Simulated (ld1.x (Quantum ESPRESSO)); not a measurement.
# Pseudopotential generation for ytterbium: PAW, PBE

Task: generate the file, and judge it by its errors in other configurations, its logarithmic derivatives, its ghosts and its cutoff.

Program: ld1.x (Quantum ESPRESSO) 7.5. Reference atom: PBE, scalar-relativistic, spherical and spin-unpolarised. All values are calculated.

## (1) Settings

Typed settings, in words:

```
element                 : ytterbium (Yb, Z = 70)
type                    : PAW
frozen core             : [Kr] 4d10
valence charge          : 24
reference configuration : 4f14 5s2 5p6 5d0 6s2 6p0
partial waves           : 5s (bound): rcut 1.80, rcutus 2.05 bohr; 6s (bound): rcut 1.80, rcutus 2.05 bohr; 5p (bound): rcut 2.60, rcutus 2.95 bohr; 6p (bound, empty): rcut 2.60, rcutus 2.95 bohr; 5d (bound, empty): rcut 3.05, rcutus 3.35 bohr; 5d channel at 0.5 Ry: rcut 3.05, rcutus 3.35 bohr; 4f (bound): rcut 0.60, rcutus 0.75 bohr; 4f channel at 4.25 Ry: rcut 0.60, rcutus 0.75 bohr
local potential         : all-electron potential smoothed inside 0.60 bohr (lloc = -1)
core correction         : a·sin(br)/r model core inside 0.35 bohr
augmentation charge     : BESSEL, radius 0.50 bohr
```

An earlier all-electron run gives the scale for the radii.

All-electron outer shells of the reference configuration (PBE, scalar-relativistic, ld1.x):

| shell | level (eV) | outermost node (bohr) | outermost maximum (bohr) |
| --- | --- | --- | --- |
| 4p | -338.25 | 0.26 | 0.48 |
| 4d | -177.93 | 0.24 | 0.49 |
| 5s | -54.92 | 0.58 | 1.07 |
| 5p | -27.42 | 0.62 | 1.24 |
| 6s | -3.92 | 1.47 | 3.28 |
| 4f | -3.01 | – | 0.49 |
| 6p | -1.11 | 1.81 | 4.66 |
| 5d | -0.67 | 0.70 | 2.12 |

## (2) The generation run

File Yb.in:

```
 &input
   title='Yb', zed=70., rel=1, dft='PBE', iswitch=3,
   config='[Xe] 4f14 5d0 6s2 6p0',
   nld=4, rlderiv=3.65, eminld=-6.0, emaxld=5.0, deld=0.02
 /
 &inputp
   pseudotype=3, lpaw=.true., tm=.true., lloc=-1, rcloc=0.60,
   nlcc=.true., rcore=0.35,
   which_augfun='BESSEL', rmatch_augfun=0.50,
   file_pseudopw='Yb.UPF', file_wfcaegen='ae.wfc', file_wfcncgen='nc.wfc', file_beta='beta', file_chi='chi', file_wfcusgen='us.wfc'
 /
8
5S  1  0   2.00   0.00  1.80  2.05  0.0
6S  2  0   2.00   0.00  1.80  2.05  0.0
5P  2  1   6.00   0.00  2.60  2.95  0.0
6P  3  1   0.00   0.00  2.60  2.95  0.0
5D  3  2   0.00   0.00  3.05  3.35  0.0
5D  3  2   0.00   0.50  3.05  3.35  0.0
4F  4  3  14.00   0.00  0.60  0.75  0.0
4F  4  3   0.00   4.25  0.60  0.75  0.0
 &test
   configts(1)='4f14 5s2 5p6 5d0 6s2 6p0'
 /
```

Started as:

```sh
$ ld1.x < Yb.in > Yb.out
```

What the program wrote to Yb.out (without the banner and most projector matrices):

```text
     Program LD1 v.7.5
     --------------------------- All-electron run ----------------------------

     Yb
     scalar relativistic calculation

     atomic number is 70.00
     dft =PBE   lsd =0 sic =0 latt =0  beta=0.20 tr2=1.0E-14
     Exchange-correlation= PBE
                           (   1   4   3   4   0   0   0)
     mesh =1269 r(mesh) =  99.63413 a.u. xmin = -7.00 dx = 0.01250
     1 Ry =  13.60569312 eV, c = 137.03599908

     n l     nl                  e(Ry)          e(Ha)          e(eV)
     1 0     1S 1( 2.00)     -4501.4844     -2250.7422    -61245.8154
     2 0     2S 1( 2.00)      -762.6556      -381.3278    -10376.4579
     2 1     2P 1( 6.00)      -672.0889      -336.0445     -9144.2359
     3 0     3S 1( 2.00)      -171.9014       -85.9507     -2338.8370
     3 1     3P 1( 6.00)      -144.6057       -72.3028     -1967.4603
     4 0     4S 1( 2.00)       -33.8182       -16.9091      -460.1197
     4 1     4P 1( 6.00)       -24.8609       -12.4305      -338.2503
     3 2     3D 1(10.00)      -111.3992       -55.6996     -1515.6638
     5 0     5S 1( 2.00)        -4.0368        -2.0184       -54.9231
     5 1     5P 1( 6.00)        -2.0154        -1.0077       -27.4211
     4 2     4D 1(10.00)       -13.0777        -6.5388      -177.9311
     4 3     4F 1(14.00)        -0.2214        -0.1107        -3.0118
     5 2     5D 1( 0.00)        -0.0489        -0.0245        -0.6658
     6 0     6S 1( 2.00)        -0.2880        -0.1440        -3.9184
     6 1     6P 1( 0.00)        -0.0813        -0.0406        -1.1057

     final scf error:  2.3E-15 reached in  38 iterations

     Etot =  -28119.618122 Ry,  -14059.809061 Ha, -382586.894903 eV

     Ekin =   30648.268580 Ry,   15324.134290 Ha,  416990.937056 eV
     Encl =  -69224.606105 Ry,  -34612.303052 Ha, -941848.747218 eV
     Eh   =   11042.278697 Ry,    5521.139348 Ha,  150237.855324 eV
     Exc  =    -585.559294 Ry,    -292.779647 Ha,   -7966.940066 eV

     normalization and overlap integrals

     s(1S/1S) =  1.000000  <r> =   0.0197  <r2> =    0.0005  r(max) =   0.0123
     s(2S/2S) =  1.000000  <r> =   0.0833  <r2> =    0.0082  r(max) =   0.0708
     s(2P/2P) =  1.000000  <r> =   0.0741  <r2> =    0.0067  r(max) =   0.0572
     s(3S/3S) =  1.000000  <r> =   0.2167  <r2> =    0.0537  r(max) =   0.1997
     s(3P/3P) =  1.000000  <r> =   0.2162  <r2> =    0.0542  r(max) =   0.1972
     s(4S/4S) =  1.000000  <r> =   0.4879  <r2> =    0.2688  r(max) =   0.4557
     s(4P/4P) =  1.000000  <r> =   0.5182  <r2> =    0.3057  r(max) =   0.4790
     s(3D/3D) =  1.000000  <r> =   0.1961  <r2> =    0.0451  r(max) =   0.1595
     s(5S/5S) =  1.000000  <r> =   1.2082  <r2> =    1.6466  r(max) =   1.0661
     s(5P/5P) =  1.000000  <r> =   1.4508  <r2> =    2.4071  r(max) =   1.2386
     s(4D/4D) =  1.000000  <r> =   0.5600  <r2> =    0.3644  r(max) =   0.4912
     s(4F/4F) =  1.000001  <r> =   0.7913  <r2> =    0.8865  r(max) =   0.4851
     s(5D/5D) =  1.000000  <r> =   3.9147  <r2> =   20.6167  r(max) =   2.1202
     s(6S/6S) =  1.000000  <r> =   3.9257  <r2> =   17.6385  r(max) =   3.2838
     s(6P/6P) =  1.000000  <r> =   5.8547  <r2> =   39.8916  r(max) =   4.6600

     ------------------------ End of All-electron run ------------------------

     --------------------- Generating PAW atomic setup --------------------

      Generating local potential from pseudized AE potential:
      Matching radius rcloc =   0.6000

      Local pseudo, rcloc= 0.607 Estimated cut-off energy=    66.94 Ry

      Computing core charge for nlcc:

       r > 0.35 : true rho core
       r < 0.35 : rho core = a sin(br)/r    a= 118.82  b=   5.41

      Integrated core pseudo-charge :  22.86
      Wfc-us  5S rcutus= 2.068  Estimated cut-off energy=    13.05 Ry
      Wfc-us  6S rcutus= 2.068  Estimated cut-off energy=    26.48 Ry
      Wfc-us  5P rcutus= 2.934  Estimated cut-off energy=    10.26 Ry
      Wfc-us  6P rcutus= 2.934  Estimated cut-off energy=    19.28 Ry
      Wfc-us  5D rcutus= 3.325  Estimated cut-off energy=    10.19 Ry
      Wfc-us  5D rcutus= 3.325  Estimated cut-off energy=    15.84 Ry
      Wfc-us  4F rcutus= 0.742  Estimated cut-off energy=   282.91 Ry
      Wfc-us  4F rcutus= 0.742  Estimated cut-off energy=   309.85 Ry

     Required augmentation: BESSEL   radius:    0.500000
     Suggested rho cutoff for augmentation: 609.61 Ry

     Estimated PAW energy =-1011.418051 Ryd

     The PAW screened D coefficients
    23.66576    14.67251     0.00000     0.00000     0.00000     0.00000
     0.00000     0.00000
    14.67251     8.70893     0.00000     0.00000     0.00000     0.00000
     0.00000     0.00000
     0.00000     0.00000    -0.69086     1.64785     0.00000     0.00000
     0.00000     0.00000
     0.00000     0.00000     1.64785     2.35672     0.00000     0.00000
     0.00000     0.00000
     0.00000     0.00000     0.00000     0.00000    -0.01935     0.04114
     0.00000     0.00000
     0.00000     0.00000     0.00000     0.00000     0.04114     0.07652
     0.00000     0.00000
     0.00000     0.00000     0.00000     0.00000     0.00000     0.00000
    -3.04035    -1.88226
     0.00000     0.00000     0.00000     0.00000     0.00000     0.00000
    -1.88226    -1.07866

     The PAW descreened D coefficients (US)
   -31.26212   -34.35865     0.00000     0.00000     0.00000     0.00000
     0.00000     0.00000
   -34.35865   -20.66366     0.00000     0.00000     0.00000     0.00000
     0.00000     0.00000
     0.00000     0.00000    95.69168   -28.75405     0.00000     0.00000
     0.00000     0.00000
     0.00000     0.00000   -28.75405   -46.93867     0.00000     0.00000
     0.00000     0.00000
     0.00000     0.00000     0.00000     0.00000    22.72899    18.49214
     0.00000     0.00000
     0.00000     0.00000     0.00000     0.00000    18.49214    14.99706
     0.00000     0.00000
     0.00000     0.00000     0.00000     0.00000     0.00000     0.00000
    28.52515    21.39949
     0.00000     0.00000     0.00000     0.00000     0.00000     0.00000
    21.39949    16.85782

     ------------------- End of pseudopotential generation -------------------

     [... the all-electron block is printed once more ...]


     Computing logarithmic derivative in   3.65200
     Computing logarithmic derivative in   3.65200
     Computing the partial wave expansion
     R is outside the sphere for l=    0 j= 0.00
     R is outside the sphere for l=    0 j= 0.00
     R is outside the sphere for l=    1 j= 0.00
     R is outside the sphere for l=    1 j= 0.00
     R is outside the sphere for l=    2 j= 0.00
     R is outside the sphere for l=    2 j= 0.00
     R is outside the sphere for l=    3 j= 0.00
     R is outside the sphere for l=    3 j= 0.00

     ---------------------- Testing the pseudopotential ----------------------

     Yb
     scalar relativistic calculation

     atomic number is 70.00   valence charge is 24.00
     dft = SLA  PW   PBX  PBC   lsd =0 sic =0 latt =0  beta=0.20 tr2=1.0E-14
     mesh =1269 r(mesh) =  99.63413 xmin = -7.00 dx = 0.01250

     n l     nl             e AE (Ry)        e PS (Ry)    De AE-PS (Ry)
     4 3     4F   1(14.00)       -0.22136       -0.22167        0.00031
     1 0     5S   1( 2.00)       -4.03678       -4.03719        0.00041
     2 1     5P   1( 6.00)       -2.01541       -2.01582        0.00040
     3 2     5D   1( 0.00)       -0.04894       -0.04910        0.00017
     2 0     6S   1( 2.00)       -0.28800       -0.28812        0.00012
     3 1     6P   1( 0.00)       -0.08127       -0.08134        0.00007

     eps = 8.2E-16  iter = 25

     Etot =  -28119.618122 Ry,  -14059.809061 Ha, -382586.894903 eV
     Etotps = -1011.415673 Ry,    -505.707837 Ha,  -13761.011267 eV

     Ekin =     892.302808 Ry,     446.151404 Ha,   12140.398177 eV
     Encl =   -1797.782765 Ry,    -898.891382 Ha,  -24460.080602 eV
     Ehrt =     479.622905 Ry,     239.811453 Ha,    6525.602064 eV
     Ecxc =    -585.558621 Ry,    -292.779311 Ha,   -7966.930906 eV
     (Ecc =     -87.430403 Ry,     -43.715202 Ha,   -1189.551236 eV)

     ---------------------- End of pseudopotential test ----------------------
```

Wall time 3.8 s (1 thread of Neoverse-V2, shared host). This counts the later configuration tests of the new file too.

All-electron and pseudo partial waves u(r) = r·R(r), from the program's wave files:

| r (bohr) | 4f AE | 4f PS | 6p AE | 6p PS |
| --- | --- | --- | --- | --- |
| 0.168 | 0.3909 | 0.0537 | 0.0623 | 0.0326 |
| 0.335 | 1.0039 | 0.4998 | -0.0758 | 0.1227 |
| 0.503 | 1.1475 | 1.0342 | -0.0671 | 0.2518 |
| 0.670 | 1.0393 | 1.0407 | 0.0368 | 0.3911 |
| 0.838 | 0.8731 | 0.8731 | 0.1239 | 0.5129 |
| 1.005 | 0.7179 | 0.7179 | 0.1650 | 0.5910 |
| 1.172 | 0.5878 | 0.5878 | 0.1662 | 0.6113 |
| 1.340 | 0.4819 | 0.4819 | 0.1397 | 0.5704 |
| 1.508 | 0.3972 | 0.3972 | 0.0966 | 0.4767 |
| 1.675 | 0.3299 | 0.3299 | 0.0454 | 0.3487 |
| 1.842 | 0.2759 | 0.2759 | -0.0089 | 0.2070 |
| 2.010 | 0.2321 | 0.2321 | -0.0632 | 0.0706 |
| 2.178 | 0.1967 | 0.1967 | -0.1152 | -0.0456 |
| 2.345 | 0.1679 | 0.1679 | -0.1634 | -0.1350 |
| 2.512 | 0.1443 | 0.1443 | -0.2077 | -0.1998 |
| 2.680 | 0.1246 | 0.1246 | -0.2481 | -0.2472 |
| 2.848 | 0.1083 | 0.1083 | -0.2844 | -0.2844 |
| 3.015 | 0.0947 | 0.0947 | -0.3164 | -0.3164 |
| 3.182 | 0.0832 | 0.0832 | -0.3445 | -0.3445 |
| 3.350 | 0.0733 | 0.0733 | -0.3690 | -0.3690 |
| 3.518 | 0.0649 | 0.0649 | -0.3898 | -0.3898 |
| 3.685 | 0.0577 | 0.0577 | -0.4070 | -0.4070 |
| 3.852 | 0.0514 | 0.0514 | -0.4209 | -0.4209 |
| 4.020 | 0.0459 | 0.0459 | -0.4317 | -0.4317 |
| 4.188 | 0.0410 | 0.0410 | -0.4396 | -0.4396 |
| 4.355 | 0.0368 | 0.0368 | -0.4448 | -0.4448 |

[end of part 1 of 2]
